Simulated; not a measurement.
**Ionisation of Lr: one atom, several choices of relativity**

The task here is to estimate one member of a computed series from the others.

Program: a radial shooting solver on a logarithmic mesh, Libxc functionals. Level of theory: Kohn-Sham, PBEsol, spin-unpolarised, spherical densities. These are calculated values, not measurements, unless marked.

**Starting point**

```
element       : lawrencium (Z = 103)
charge        : 0
electrons     : 103
configuration : [Rn] 5f14 7s2 7p1
ion           : Lr⁺, [Rn] 5f14 7s2
choices       : non-relativistic; scalar-relativistic; Dirac, 2j+1 shares; Dirac, low j first; scalar-relativistic, finite nucleus; Dirac, 2j+1 shares, finite nucleus; Dirac, c × 10; Dirac, c × 5; Dirac, c × 1.25
```

The first run:

Input:

```text
Z 103
configuration [Rn] 5f14 7s2 7p1 6d0 6f0
relativity non-relativistic
functional pbe_sol,pbe_sol
spin unpolarised
nucleus point
```

Among the steps run: non-relativistic: Lr.

One of the session's tables, all rows but one given; the rest of the session is left out.

It belongs to the step «non-relativistic: Lr». Radial moments (bohr):

| level | <r> | outermost maximum (interpolated) | 90 % within | nodes |
| --- | --- | --- | --- | --- |
| 5p | 0.6532 | 0.618 | 0.926 | 3 |
| 5d | 0.7071 | 0.648 | 1.02 | 2 |
| 6s | 1.436 | 1.30 | 2.04 | 5 |
| 6p | ? | ? | ? | ? |
| 5f | 0.9214 | 0.736 | 1.44 | 1 |
| 6d | 2.491 | 1.89 | 3.91 | 3 |
| 7s | 3.999 | 3.48 | 5.80 | 6 |
| 7p | 5.059 | 4.31 | 7.45 | 5 |

Estimate the missing values for 6p.

The run gave: <r>: 1.611; outermost maximum (interpolated): 1.42; 90 % within: 2.33; nodes: 4. In the column «<r>» it lies between 6s (1.436) and 6d (2.491).

Caveats from the session: Spin polarisation and multiplet splitting of open shells are left out at every level.

Run times: 18 timed runs behind this took 0.19 to 0.36 s of wall time each (median 0.3 s), on one thread (processor not recorded).
